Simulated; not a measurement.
# F2H4N2Zr: molecular dynamics, part 2 of 2

Aim: follow the molecule's vibrations and see whether its bonds hold. The start is relaxed first. Runs: 150 steps of 0.5 fs under a Langevin thermostat at 700 K; 40 steps of 3 fs at constant energy, with velocities drawn for 1000 K.

RHF/def2-SVP. The steps go on from the part before.

### 6 Snapshots as a file

Positions (Å) and forces (eV/Å):

```xyz
9
time_fs=9.5 T=379 dE=0.3985
Zr    0.033    0.003    0.019    1.766    1.427    0.337
N    -0.039   -0.101    2.122    0.240    0.540   -1.617
H    -0.798    0.026    2.773    0.163   -0.155   -0.077
H     0.823    0.215    2.536   -0.038   -0.123    0.448
N     2.061   -0.036   -0.750   -1.647    1.031    0.850
H     2.735   -0.776   -0.797   -0.047   -0.258   -0.009
H     2.542    0.825   -1.015   -0.366   -0.560    0.117
F    -0.883    1.620   -0.624    0.581   -0.965    0.377
F    -0.860   -1.520   -0.590   -0.651   -0.937   -0.425
9
time_fs=19.0 T=281 dE=0.5848
Zr    0.053    0.016    0.026    1.909    2.426    0.114
N    -0.067   -0.110    2.118    0.079    0.914    0.218
H    -0.816   -0.060    2.823    0.444   -0.363   -1.108
H     0.735    0.255    2.632   -0.092   -0.320   -0.314
N     2.062   -0.080   -0.832   -2.116    2.196    0.826
H     2.707   -0.820   -0.745    0.647   -0.816   -0.006
H     2.567    0.760   -1.168   -0.647   -1.128    0.372
F    -0.857    1.667   -0.621    0.813   -1.414    0.531
F    -0.831   -1.477   -0.600   -1.037   -1.494   -0.633
9
time_fs=28.0 T=580 dE=0.3234
Zr    0.084    0.039    0.035    0.157    1.312   -1.154
N    -0.046   -0.074    2.083   -0.394   -0.038    0.458
H    -0.930   -0.372    2.544    1.424    0.442   -0.411
H     0.648    0.224    2.773   -0.766   -0.361   -0.358
N     1.981   -0.076   -0.851   -0.480    2.647    0.006
H     2.433   -0.931   -0.736    0.968   -1.716    0.077
H     2.663    0.567   -1.312   -1.400   -0.949    0.808
F    -0.818    1.683   -0.613    0.681   -1.204    0.517
F    -0.838   -1.497   -0.618   -0.190   -0.133    0.057
9
time_fs=37.5 T=435 dE=0.5181
Zr    0.110    0.069    0.032   -2.310   -0.127   -1.297
N    -0.025   -0.045    2.012   -1.543   -1.121    2.299
H    -0.916   -0.594    2.166    1.348    0.901   -0.230
H     0.307    0.119    2.960    0.141    0.045   -0.851
N     1.879   -0.071   -0.808    2.224    1.689   -1.116
H     2.070   -1.032   -0.824    0.547   -1.781   -0.095
H     2.646    0.368   -1.332   -1.009   -0.194    0.719
F    -0.794    1.659   -0.601    0.173   -0.109    0.123
F    -0.852   -1.514   -0.633    0.429    0.697    0.447
9
time_fs=47.0 T=221 dE=0.7218
Zr    0.116    0.093    0.024   -1.474   -1.239   -0.084
N    -0.049   -0.020    2.012   -1.290   -0.960    0.681
H    -0.909   -0.616    1.885    0.936    0.720    1.091
H     0.122    0.079    3.007   -0.024   -0.080   -0.777
N     1.876   -0.087   -0.800    2.038    0.917   -0.802
H     1.925   -1.071   -0.939    0.554   -0.996   -0.361
H     2.682    0.350   -1.235   -0.494   -0.260    0.348
F    -0.789    1.610   -0.603   -0.623    1.394   -0.471
F    -0.864   -1.470   -0.645    0.376    0.503    0.376
9
time_fs=56.0 T=502 dE=0.3908
Zr    0.118    0.108    0.017    0.133   -0.498    0.503
N    -0.095    0.013    2.046   -1.631   -1.151    1.268
H    -1.002   -0.540    2.111    1.496    1.010    0.011
H     0.172    0.134    3.033    0.062    0.036   -1.401
N     1.956   -0.123   -0.811    0.280    0.386   -0.206
H     2.100   -1.040   -1.198    0.232   -0.179   -0.067
H     2.680    0.483   -1.167   -0.129   -0.121    0.205
F    -0.804    1.634   -0.622   -0.257    0.833   -0.297
F    -0.842   -1.396   -0.654   -0.187   -0.316   -0.015
9
time_fs=65.5 T=741 dE=0.4665
Zr    0.120    0.117    0.015    0.855    1.115    0.469
N    -0.161    0.041    2.101   -0.524   -0.318   -0.683
H    -1.002   -0.389    2.549    1.576    0.830   -0.504
H     0.469    0.461    2.776   -0.526   -0.382    0.064
N     2.054   -0.199   -0.831   -1.370    1.690    1.017
H     2.400   -0.943   -1.387    0.145   -0.647   -0.263
H     2.654    0.604   -0.987   -0.018   -0.338    0.077
F    -0.835    1.701   -0.653    0.746   -0.729    0.297
F    -0.817   -1.338   -0.638   -0.885   -1.220   -0.475
9
time_fs=75.0 T=385 dE=0.9853
Zr    0.113    0.144    0.004    0.115    0.403    0.115
N    -0.197    0.077    2.094    1.210    0.956   -0.009
H    -0.687   -0.097    2.983    0.034   -0.245   -1.521
H     0.600    0.629    2.438   -0.233   -0.262   -0.118
N     2.089   -0.238   -0.828   -1.004    0.751    0.354
H     2.600   -0.894   -1.430   -0.983    0.261    0.750
H     2.686    0.577   -0.815    0.095    0.054    0.095
F    -0.844    1.763   -0.705    1.210   -1.484    0.632
F    -0.817   -1.353   -0.611   -0.444   -0.434   -0.298
```

On run 1: Against a set 700 K the second half averages 469 K with a spread of 187 K; 66 meV/atom has gone into potential energy, and a thermostat that acts over some 100 fs has not made it up in 75 fs. The bonding pattern survives the run.

### 7 Run 2

40 steps of 3 fs at constant energy, with velocities drawn for 1000 K, from the relaxed start.

Input file input.yaml:

```yaml
crystal:
  periodic: [false, false, false]
  atoms:
    - { symbol: Zr, position_ang: [0.029882, -0.006703, 0.013245] }
    - { symbol: "N", position_ang: [0.044625, -0.013328, 2.053892] }
    - { symbol: H, position_ang: [-0.769388, -0.096326, 2.640297] }
    - { symbol: H, position_ang: [0.850634, 0.066279, 2.649111] }
    - { symbol: "N", position_ang: [1.962653, 0.022944, -0.628314] }
    - { symbol: H, position_ang: [2.544735, -0.783311, -0.784648] }
    - { symbol: H, position_ang: [2.478087, 0.839416, -0.912819] }
    - { symbol: F, position_ang: [-0.880338, 1.565343, -0.625064] }
    - { symbol: F, position_ang: [-0.874489, -1.594315, -0.595] }
basis:
  gaussian: { orbitals: def2-SVP }
hamiltonian:
  xc: hf
md:
  timestep: 3.0
  n_steps: 40
  ensemble: nve
  temperature: 1000.0
  initial_velocities: maxwell_boltzmann
  seed: 399786
```

Launch:

```sh
> dft run input.yaml --threads 1 --pin off --max-ram 2048MiB --backend cpu --events-out ev --progress --plain --runs-dir out
```

The log of the run (excerpt; [...] marks lines left out):

```text
Warning: RAYON_NUM_THREADS=1 ignored (pool sized by the plan → 1); use --threads N
[...]
Functional definition: HF
[...]
1167 factors; integrals over basis functions are off by at most 4.9e-4 eV
[...]
mean field -9704.54558132 eV, -356.6354721361 hartree, gradient 2.5e-5 eV, S^2 0.000000; 0 other end points of the search recorded, 0 dependent functions left out
[...]
reference -9704.54558132 eV, -356.6354721361 hartree; 24, 24 occupied and 83, 83 virtual orbitals, 1167 factors
md step     0: t =     0.00 fs  T =  1000.0 K  F+E_penalty+E_count = -9704.54558132 eV  E_kin = 0.904820 eV  conserved = -9703.64076132 eV  (39 SCF iters)
[...]
md step    10: t =    30.00 fs  T = 1672119.8 K  F+E_penalty+E_count = -9665.47948009 eV  E_kin = 1512.967433 eV  conserved = -8152.51204701 eV  (265 SCF iters)
[...]
Total energy: -9653.69219240 eV, -354.7666445632 hartree
Atom 0 at    -4.526115     0.468614    -0.291056 Å, force     3.457356     0.826176     2.940521 eV/Å
Atom 1 at   -25.041563     4.873376     0.130996 Å, force     0.002114     0.003157     0.006706 eV/Å
Atom 2 at   -16.563135    17.387853    26.736866 Å, force    -0.002138    -0.003148    -0.006695 eV/Å
Atom 3 at   279.032737   -32.425256   260.041628 Å, force    -0.000058    -0.000065    -0.000115 eV/Å
Atom 4 at    22.783929   -13.339630   -13.102430 Å, force     0.000030     0.000065    -0.000037 eV/Å
Atom 5 at   189.675987  -132.308126    82.957427 Å, force     0.000057     0.000066     0.000114 eV/Å
Atom 6 at   124.275684   200.547537  -183.686809 Å, force    -0.000029    -0.000061     0.000049 eV/Å
Atom 7 at    -3.440029     2.052741     0.404707 Å, force    -2.001871    -2.199419    -1.406492 eV/Å
Atom 8 at    -3.606922    -0.936314     0.770223 Å, force    -1.455461     1.373228    -1.534052 eV/Å
Dipole moment:    -4.887874    -1.314029    -2.082578 e Å
```

It took 11 min on 1 thread of Arm Neoverse V1, shared host; peak memory 0.27 GiB.

### 8 Frames and traces

One step in 3; energies are changes from step 0:

```
time (fs)    T (K)  potential energy change (meV/atom)  total energy change (meV/atom)
      0.0     1000                                 0.0                            0.00
      9.0     2508                               232.8                          384.41
     18.0   942516                              8410.6                       103066.49
     27.0  1674651                              3905.5                       172166.89
     36.0  1668590                              4716.7                       172368.82
     45.0  1680276                              5133.3                       173960.23
     54.0  1674570                              5658.2                       173911.58
     63.0  1674277                              5686.3                       173910.16
     72.0  1674406                              5671.7                       173908.46
     81.0  1673300                              5785.3                       173910.88
     90.0  1673335                              5779.3                       173908.40
     99.0  1673222                              5792.0                       173909.80
    108.0  1673183                              5796.7                       173910.54
    117.0  1674202                              5693.5                       173909.72
    120.0  1674625                              5650.4                       173909.20
```

time (fs), T (K) and a bar:
```
      0.0       1000 
      6.0        836 
      9.0       2508 
     15.0     760218 ##############
     21.0    1671280 ##############################
     27.0    1674651 ##############################
     30.0    1672120 ##############################
     36.0    1668590 ##############################
     42.0    1670479 ##############################
     48.0    1676473 ##############################
     51.0    1675123 ##############################
     57.0    1674319 ##############################
     63.0    1674277 ##############################
     69.0    1674439 ##############################
     72.0    1674406 ##############################
     78.0    1673771 ##############################
     84.0    1673047 ##############################
     90.0    1673335 ##############################
     93.0    1673432 ##############################
     99.0    1673222 ##############################
    105.0    1673078 ##############################
    111.0    1673422 ##############################
    114.0    1673777 ##############################
    120.0    1674625 ##############################
```

Bonds that form or break, judged by distance (formed within 1.15 times the sum of covalent radii and held on average over 12 fs, broken when stretched by half; pairs already stretched at the start don't count as bonds):

```
time (fs)    bond   event
     15.0   N5–H6  breaks
     15.0   N5–H7  breaks
     21.0   N2–H4  breaks
     27.0  Zr1–N5  breaks
     39.0  Zr1–N2  breaks
     45.0   N2–H3  breaks
```

On run 2: The run blows up, reaching 1680276 K, so it describes no real motion.

### 9 Outcome

What follows sums up all 2 parts.

| quantity | value |
| --- | --- |
| relaxation of the start | 5 moves, 1.148 eV lower |
| run 1: length | 150 steps of 0.5 fs |
| run 1: temperature, first and last step | 622 and 385 K |
| run 1: temperature, second half | mean 469 K, from 161 to 786 K |
| run 1: potential energy, second half | +66 meV/atom from this run's first step |
| run 1: bonds formed or broken | 0 |
| run 2: length | 40 steps of 3 fs |
| run 2: temperature, first and last step | 1000 and 1674625 K |
| run 2: temperature, second half | mean 1673710 K, from 1673047 to 1674625 K |
| run 2: potential energy, second half | +5743 meV/atom from this run's first step |
| run 2: largest change of the total energy | 173960.23 meV/atom |
| run 2: bonds formed or broken | 6 |

**Reading.** Mean temperatures of the second halves: 469 K, none that means anything (unstable run). Bonds changed in run 2 (an artefact of the unstable or too long step). The nuclei move classically, without zero-point motion, which matters most for hydrogen.
